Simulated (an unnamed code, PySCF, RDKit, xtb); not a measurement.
# CH2Cl2Si: from the formula to a structure, part 2 of 2

Only the formula CH2Cl2Si is given. Aim: find the structure of lowest free energy at 298.15 K, then its properties.

xtb, the unnamed code and PySCF; isolated molecules. The steps go on from the part before.

## 12. Density, orbitals and dipole (PBE0/def2-TZVPD)

input.yaml

```yaml
crystal:
  periodic: [false, false, false]
  atoms:
    - symbol: C
      position_ang: [-3.272011, 0.614537, -1.358121]
    - symbol: Cl
      position_ang: [-1.595790, 0.168877, 1.467534]
    - symbol: Cl
      position_ang: [-0.547732, -1.274756, -1.397208]
    - symbol: Si
      position_ang: [-1.965412, -0.078684, -0.530769]
    - symbol: H
      position_ang: [-3.415763, 0.446649, -2.420125]
    - symbol: H
      position_ang: [-3.992583, 1.241150, -0.843498]
basis:
  gaussian:
    orbitals: def2-TZVPD
hamiltonian:
  xc: {name: PBE0}
output: {forces: true, orbitals: {seedname: orbitals}}
```

Run with:

```bash
$ dft run input.yaml --threads 1 --pin off --max-ram 2610MiB --events-out events.jsonl --progress --plain --runs-dir runs
```

Standard output (excerpt; [...] marks lines left out):

```text
Warning: RAYON_NUM_THREADS=1 ignored (pool sized by the plan → 1); use --threads N
Functional definition: PBE0
  name "PBE0"
[...]
1188 factors; their error is unknown
[...]
mean field -33982.34791123 eV, -1248.8282516750 hartree, gradient 1.2e-5 eV, S^2 0.000000; 0 other end points of the search recorded, 0 dependent functions left out
[...]
reference -33982.34795681 eV, -1248.8282533499 hartree; 28, 28 occupied and 162, 162 virtual orbitals, 1188 factors
Total energy: -33982.34795681 eV, -1248.8282533499 hartree
Atom 0 at    -3.272011     0.614537    -1.358121 Å, force     0.203857    -0.108010     0.129019 eV/Å
Atom 1 at    -1.595790     0.168877     1.467534 Å, force    -0.070925    -0.092903    -0.564076 eV/Å
Atom 2 at    -0.547732    -1.274756    -1.397208 Å, force    -0.379325     0.331913     0.278908 eV/Å
Atom 3 at    -1.965412    -0.078684    -0.530769 Å, force     0.115624    -0.061535     0.073322 eV/Å
Atom 4 at    -3.415763     0.446649    -2.420125 Å, force     0.049566    -0.012966     0.084610 eV/Å
Atom 5 at    -3.992583     1.241150    -0.843498 Å, force     0.081202    -0.056499    -0.001782 eV/Å
Dipole moment:     0.013669    -0.007217     0.008637 e Å
```

It took 10 s on 1 thread of Arm Neoverse V2, shared host.

## 13. Frequencies after a tight-binding relaxation (GFN2-xTB)

start.xyz

```xyz
6
c101a
C     -3.272011     0.614537    -1.358121
Cl    -1.595790     0.168877     1.467534
Cl    -0.547732    -1.274756    -1.397208
Si    -1.965412    -0.078684    -0.530769
H     -3.415763     0.446649    -2.420125
H     -3.992583     1.241150    -0.843498
```

Run with:

```bash
$ xtb start.xyz --gfn 2 --ohess tight
```

Standard output (excerpt; [...] marks lines left out):

```text
* xtb version 6.7.1
[...]
          :  # basis functions                  36          :
[...]
          :  # electrons                        24          :
[...]
          :  Hamiltonian                  GFN2-xTB          :
[...]
          :  net charge                          0          :
          :  unpaired electrons                  0          :
[...]
   *** convergence criteria satisfied after 16 iterations ***
[...]
   *** GEOMETRY OPTIMIZATION CONVERGED AFTER 4 ITERATIONS ***
[...]
   *** convergence criteria satisfied after 3 iterations ***
[...]
         ::                     SUMMARY                     ::
         :::::::::::::::::::::::::::::::::::::::::::::::::::::
         :: total energy             -14.011483365948 Eh    ::
         :: gradient norm              0.000438732463 Eh/a0 ::
         :: HOMO-LUMO gap              3.387486807191 eV    ::
         ::.................................................::
         :: SCC energy               -14.098700100622 Eh    ::
         :: -> isotropic ES            0.021355489563 Eh    ::
         :: -> anisotropic ES         -0.001914101111 Eh    ::
         :: -> anisotropic XC         -0.006878637500 Eh    ::
         :: -> dispersion             -0.004683252637 Eh    ::
         :: repulsion energy           0.087216734674 Eh    ::
         :: add. restraining           0.000000000000 Eh    ::
         :: total charge               0.000000000000 e     ::
         :::::::::::::::::::::::::::::::::::::::::::::::::::::
[...]
        12        2.0000           -0.3506800              -9.5425 (HOMO)
        13                         -0.2261923              -6.1550 (LUMO)
[...]
     #   Z          covCN         q      C6AA      α(0)
     1   6          2.739    -0.246    34.631     9.635
     2  17          0.812    -0.191   105.069    15.681
     3  17          0.812    -0.191   105.069    15.681
     4  14          2.495     0.466   177.110    29.145
     5   1          0.926     0.081     1.967     2.193
     6   1          0.926     0.081     1.967     2.193
[...]
          | TOTAL ENERGY              -14.011483365951 Eh   |
          | TOTAL ENTHALPY            -13.977677977143 Eh   |
          | TOTAL FREE ENERGY         -14.014391133810 Eh   |
          | GRADIENT NORM               0.000438867430 Eh/α |
[...]
```

## 14. Electronic excitations (TD-CAM-B3LYP/def2-SVPD)

An in-house driver calls PySCF's response routines at TD-CAM-B3LYP/def2-SVPD; it has no typed input.

Standard output:

```text
coarse grid: 7200 points
cycle   1  E = -1248.6436140215  dE =  3.866e-01  |g| = 4.804e-01  |ddm| = 3.219e+00
cycle   2  E = -1248.6096948081  dE =  3.392e-02  |g| = 5.989e-01  |ddm| = 1.378e+00
cycle   3  E = -1248.7145742721  dE = -1.049e-01  |g| = 4.987e-02  |ddm| = 7.921e-01
cycle   4  E = -1248.7152759920  dE = -7.017e-04  |g| = 2.789e-02  |ddm| = 9.349e-02
cycle   5  E = -1248.7155045393  dE = -2.285e-04  |g| = 4.478e-03  |ddm| = 3.567e-02
cycle   6  E = -1248.7155141715  dE = -9.632e-06  |g| = 1.731e-03  |ddm| = 1.217e-02
final grid: 57376 points
cycle   7  E = -1248.8528430379  dE = -9.054e-06  |g| = 1.855e-03  |ddm| = 2.282e-02
cycle   8  E = -1248.8528434584  dE = -4.206e-07  |g| = 1.350e-03  |ddm| = 4.192e-03
cycle   9  E = -1248.8528439013  dE = -4.429e-07  |g| = 2.451e-04  |ddm| = 1.862e-03
cycle  10  E = -1248.8528439191  dE = -1.781e-08  |g| = 7.529e-05  |ddm| = 3.693e-04
cycle  11  E = -1248.8528439223  dE = -3.122e-09  |g| = 4.217e-05  |ddm| = 1.765e-04
cycle  12  E = -1248.8528439229  dE = -6.544e-10  |g| = 7.658e-06  |ddm| = 9.208e-05
converged SCF energy = -1248.8528439229

Static polarisability (au): isotropic 68.071, principal 51.478 71.067 81.668

Singlet excitations
state   eV       nm        f      main configurations
  1   4.2505    291.7   0.01830   H->L 0.96
  2   5.3829    230.3   0.22953   H->L+1 0.94
  3   6.0639    204.5   0.00000   H->L+3 0.68, H->L+7 0.22
  4   6.4200    193.1   0.04555   H->L+2 0.87, H->L+4 0.10
  5   7.1822    172.6   0.02567   H-1->L 0.92
  6   7.3362    169.0   0.00366   H->L+4 0.57, H->L+8 0.28, H->L+2 0.09
  7   7.4077    167.4   0.00000   H-2->L 0.92
  8   7.6366    162.4   0.00000   H-1->L+1 0.96

Triplet excitations (Tamm-Dancoff, eV): 3.1762 3.5621 5.7369
```

The roots found:

```csv
excited state,energy (eV),strength
1,4.250,0.0183
2,5.383,0.2295
3,6.064,0.0000
4,6.420,0.0456
5,7.182,0.0257
6,7.336,0.0037
7,7.408,0.0000
8,7.637,0.0000
```

## 15. NMR shieldings (GIAO PBE0/pcSseg-1)

An in-house driver calls PySCF's response routines at GIAO PBE0/pcSseg-1; it has no typed input.

Standard output:

```text
coarse grid: 7200 points
cycle   1  E = -1248.6084639925  dE =  4.153e-01  |g| = 5.360e-01  |ddm| = 2.403e+00
cycle   2  E = -1248.4175161895  dE =  1.909e-01  |g| = 9.271e-01  |ddm| = 1.418e+00
cycle   3  E = -1248.6889815842  dE = -2.715e-01  |g| = 1.101e-01  |ddm| = 1.043e+00
cycle   4  E = -1248.6926766020  dE = -3.695e-03  |g| = 4.078e-02  |ddm| = 1.670e-01
cycle   5  E = -1248.6930503433  dE = -3.737e-04  |g| = 8.959e-03  |ddm| = 4.008e-02
cycle   6  E = -1248.6930724697  dE = -2.213e-05  |g| = 2.849e-03  |ddm| = 1.178e-02
cycle   7  E = -1248.6930749658  dE = -2.496e-06  |g| = 3.836e-04  |ddm| = 2.743e-03
final grid: 57376 points
cycle   8  E = -1248.7140322053  dE = -1.966e-05  |g| = 4.522e-03  |ddm| = 1.068e-02
cycle   9  E = -1248.7140280503  dE =  4.155e-06  |g| = 5.217e-03  |ddm| = 6.887e-03
cycle  10  E = -1248.7140346354  dE = -6.585e-06  |g| = 1.766e-03  |ddm| = 5.731e-03
cycle  11  E = -1248.7140355445  dE = -9.091e-07  |g| = 1.464e-04  |ddm| = 1.863e-03
cycle  12  E = -1248.7140355504  dE = -5.853e-09  |g| = 2.712e-05  |ddm| = 1.762e-04
cycle  13  E = -1248.7140355505  dE = -1.662e-10  |g| = 1.386e-05  |ddm| = 3.876e-05
converged SCF energy = -1248.7140355505

GIAO shielding tensors (ppm)
atom      isotropic    diamagn.    paramagn.     s11        s22        s33       span
  0 C      116.378     257.786    -141.408     28.467    154.982    165.686    137.219
  1 Cl     846.348    1149.198    -302.851    708.496    833.318    997.229    288.732
  2 Cl     846.347    1149.409    -303.063    708.492    833.318    997.230    288.738
  3 Si     255.773     881.833    -626.060    103.685    238.801    424.833    321.149
  4 H       27.679      28.711      -1.032     24.882     25.150     33.004      8.122
  5 H       27.679      28.406      -0.727     24.882     25.150     33.004      8.122
```

Isotropic shieldings (absolute, not shifts):

```csv
atoms,shielding (ppm)
C1,116.4
Cl2,846.3
Cl3,846.3
Si4,255.8
H5,27.68
H6,27.68
```

## 16. The cation at the same geometry (PBE0/def2-TZVPD)

input.yaml

```yaml
basis:
  gaussian: {orbitals: def2-TZVPD}
crystal:
  periodic: [false, false, false]
  atoms:
    - {symbol: C, position_ang: [-3.272011, 0.614537, -1.358121]}
    - {symbol: Cl, position_ang: [-1.595790, 0.168877, 1.467534]}
    - {symbol: Cl, position_ang: [-0.547732, -1.274756, -1.397208]}
    - {symbol: Si, position_ang: [-1.965412, -0.078684, -0.530769]}
    - {symbol: H, position_ang: [-3.415763, 0.446649, -2.420125]}
    - {symbol: H, position_ang: [-3.992583, 1.241150, -0.843498]}
total_charge: 1
magnetization: {spin_polarized: true, initial_magnetization: 1}
hamiltonian: {xc: pbe0}
```

Run with:

```bash
$ dft run input.yaml --threads 1 --pin off --max-ram 2610MiB --events-out events.jsonl --progress --plain --runs-dir runs
```

Standard output:

```text
Warning: RAYON_NUM_THREADS=1 ignored (pool sized by the plan → 1); use --threads N
[... 2 set-up lines as earlier in the session ...]
  parameter a = 0.25
  parameter kappa = 0.804
  parameter beta = 0.06672455060314922
  exchange = (1 - a)*pbe_x(kappa = kappa, mu = beta*pi^2/3) + a*exact_x
  correlation = pbe_c(beta = beta)
1188 factors; their error is unknown
mean field evaluation 1: about -33967.5648 eV, gradient 3.6e1 eV
mean field evaluation 2: about -33965.3494 eV, gradient 3.7e1 eV
mean field evaluation 4: about -33973.6159 eV, gradient 2.6e0 eV
mean field evaluation 8: about -33973.7071 eV, gradient 2.0e-1 eV
mean field evaluation 16: about -33973.7073 eV, gradient 4.5e-5 eV
mean field -33973.70733034 eV, -1248.5107161841 hartree, gradient 7.6e-6 eV, S^2 0.753636; 0 other end points of the search recorded, 0 dependent functions left out
reference -33973.70737038 eV, -1248.5107176555 hartree; 28, 27 occupied and 162, 163 virtual orbitals, 1188 factors
Total energy: -33973.70737038 eV, -1248.5107176555 hartree
```

It took 13 s on 1 thread of Arm Neoverse V2, shared host; peak memory 0.55 GiB.

Difference from the parent: 8.64 eV.

## 17. The anion at the same geometry (PBE0/def2-TZVPD)

Edit input.yaml of step 16 so:

```diff
@@ -1,3 +1 @@
-basis:
-  gaussian: {orbitals: def2-TZVPD}
 crystal:
@@ -11,4 +9,12 @@
     - {symbol: H, position_ang: [-3.992583, 1.241150, -0.843498]}
-total_charge: 1
-magnetization: {spin_polarized: true, initial_magnetization: 1}
-hamiltonian: {xc: pbe0}
+basis:
+  gaussian:
+    orbitals: def2-TZVPD
+total_charge: -1
+magnetization:
+  spin_polarized: true
+  initial_magnetization: 1
+hamiltonian:
+  xc: {name: PBE0}
+scf:
+  lower_state_search: "off"
```

Run with:

```bash
$ dft run input.yaml --threads 1 --pin off --max-ram 2610MiB --events-out events.jsonl --progress --plain --runs-dir runs
```

Standard output (excerpt; [...] marks lines left out):

```text
Warning: RAYON_NUM_THREADS=1 ignored (pool sized by the plan → 1); use --threads N
[... 2 set-up lines as earlier in the session ...]
[...]
1188 factors; their error is unknown
[...]
mean field -33982.31588801 eV, -1248.8270748433 hartree, gradient 6.1e-6 eV, S^2 0.766618; 0 other end points of the search recorded, 0 dependent functions left out
reference -33982.31592295 eV, -1248.8270761273 hartree; 29, 28 occupied and 161, 162 virtual orbitals, 1188 factors
Total energy: -33982.31592295 eV, -1248.8270761273 hartree
Checks for a lower state left out: stability, starts, cluster_reference, orbital_swaps, neighbouring_geometries, increment
```

Run time: 11 s. Hardware: 1 thread of Arm Neoverse V2, shared host.

Parent less the species with the added electron: -0.03 eV. The extra electron isn't bound at this geometry, so the number measures the basis, not the molecule.

## 18. The triplet at the same geometry (PBE0/def2-TZVPD)

Edit input.yaml of step 17 so:

```diff
@@ -10,11 +10,4 @@
 basis:
-  gaussian:
-    orbitals: def2-TZVPD
-total_charge: -1
-magnetization:
-  spin_polarized: true
-  initial_magnetization: 1
-hamiltonian:
-  xc: {name: PBE0}
-scf:
-  lower_state_search: "off"
+  gaussian: {orbitals: def2-TZVPD}
+magnetization: {spin_polarized: true, initial_magnetization: 2}
+hamiltonian: {xc: pbe0}
```

Run with:

```bash
$ dft run input.yaml --threads 1 --pin off --max-ram 2610MiB --events-out events.jsonl --progress --plain --runs-dir runs
```

Standard output (excerpt; [...] marks lines left out):

```text
Warning: RAYON_NUM_THREADS=1 ignored (pool sized by the plan → 1); use --threads N
[... 7 set-up lines as earlier in the session ...]
1188 factors; their error is unknown
mean field evaluation 1: about -33964.2950 eV, gradient 4.6e1 eV
mean field evaluation 2: about -33930.6383 eV, gradient 7.8e1 eV
mean field evaluation 4: about -33978.8025 eV, gradient 5.0e0 eV
mean field evaluation 8: about -33978.9792 eV, gradient 1.1e-1 eV
mean field evaluation 16: about -33979.0390 eV, gradient 3.1e-3 eV
mean field evaluation 32: about -33979.2858 eV, gradient 5.9e-5 eV
mean field -33979.28581697 eV, -1248.7157217866 hartree, gradient 1.4e-5 eV, S^2 2.010298; 2 other end points of the search recorded, 0 dependent functions left out
reference -33979.28586751 eV, -1248.7157236437 hartree; 29, 27 occupied and 161, 163 virtual orbitals, 1188 factors
Total energy: -33979.28586751 eV, -1248.7157236437 hartree
```

Run time: 34 s. Hardware: 1 thread of Arm Neoverse V2, shared host; peak memory 0.57 GiB.

It lies 3.06 eV above the singlet.

## 19. Stability of the closed-shell solution (PBE0/def2-SVP)

Edit start.xyz of step 13 so:

```diff
@@ -1,3 +1,3 @@
 6
-c101a
+CH2Cl2Si
 C     -3.272011     0.614537    -1.358121
```

input.py

```python
# C=[Si](Cl)Cl
from pyscf import gto, dft

mol = gto.Mole()
mol.atom = 'start.xyz'
mol.max_memory = 1860
mol.verbose = 3
mol.basis = 'def2-svp'
mol.charge = 0
mol.build()

mf = dft.RKS(mol, xc='pbe0')
mf = mf.density_fit(auxbasis='def2-universal-jkfit')
mf.grids.level = 3
mf.max_cycle = 100
mf.kernel()
if not mf.converged:
    mf = mf.newton().run(mf.mo_coeff, mf.mo_occ)

e_tot = mf.e_tot
print(f'total energy: {e_tot:.8f} hartree')
mo_i, mo_e, stable_i, stable_e = mf.stability(internal=True, external=True, return_status=True)
print('stable: internal', stable_i, 'external', stable_e)
```

Run with:

```bash
$ OMP_NUM_THREADS=1 python input.py
```

Standard output:

```text
converged SCF energy = -1248.3596492859
total energy: -1248.35964929 hartree
<class 'pyscf.df.df_jk.DFRKS'> wavefunction is stable in the internal stability analysis
<class 'pyscf.df.df_jk.DFRKS'> wavefunction is stable in the real -> complex stability analysis
<class 'pyscf.df.df_jk.DFRKS'> wavefunction is stable in the RHF/RKS -> UHF/UKS stability analysis
stable: internal True external True
```

## 20. Results

This closing draws on all 2 parts.

| quantity | value |
| --- | --- |
| lowest structure found | C=[Si](Cl)Cl, singlet, C2v |
| next finalist | ClC[Si]Cl, singlet, 24.1 kcal/mol higher in G |
| share at equilibrium, among the finalists | 100.0 % |
| funnel | 21 starts, 15 minima at GFN2-xTB, 7 screening runs, 3 relaxed, 3 ranked |
| harmonic wavenumbers, lowest and highest (B3LYP/6-31G*) | 138 and 3284 cm⁻¹ |
| rotational constants, same geometry | 0.1519, 0.08279, 0.05358 cm⁻¹ |
| dipole moment (PBE0/def2-TZVPD) | 0.09 D |
| HOMO energy (PBE0/def2-TZVPD) | -6.75 eV |
| LUMO energy (PBE0/def2-TZVPD) | -1.44 eV |
| HOMO–LUMO gap (PBE0/def2-TZVPD) | 5.31 eV |
| lowest excitation (TD-CAM-B3LYP/def2-SVPD) | 4.25 eV (f = 0.018) |
| strongest of the states computed, same level | 5.38 eV (f = 0.230) |
| lowest triplet excitation, same level, Tamm-Dancoff | 3.18 eV |
| vertical ionisation energy | 8.64 eV |
| vertical electron affinity | -0.03 eV (unbound: the value depends on the basis) |
| vertical triplet less singlet | +3.06 eV |

What this shows: The lowest structure found is `C=[Si](Cl)Cl`. Among the finalists first place is clear (24.1 kcal/mol); structures outside the list aren't covered. GFN2-xTB, r2SCAN-D4/def2-SVP, B3LYP/6-31G*, HF/def2-TZVP and MP2/def2-TZVP already put its bonding pattern lowest among the structures in one piece; HF/STO-3G favours the singlet ClC[Si]Cl. 2 minima inside the window were never screened. The search is not exhaustive (a finite list of starts, one conformer a finalist), so a lower isomer can't be ruled out. Patterns outside the rules of the enumeration were met only by chance.
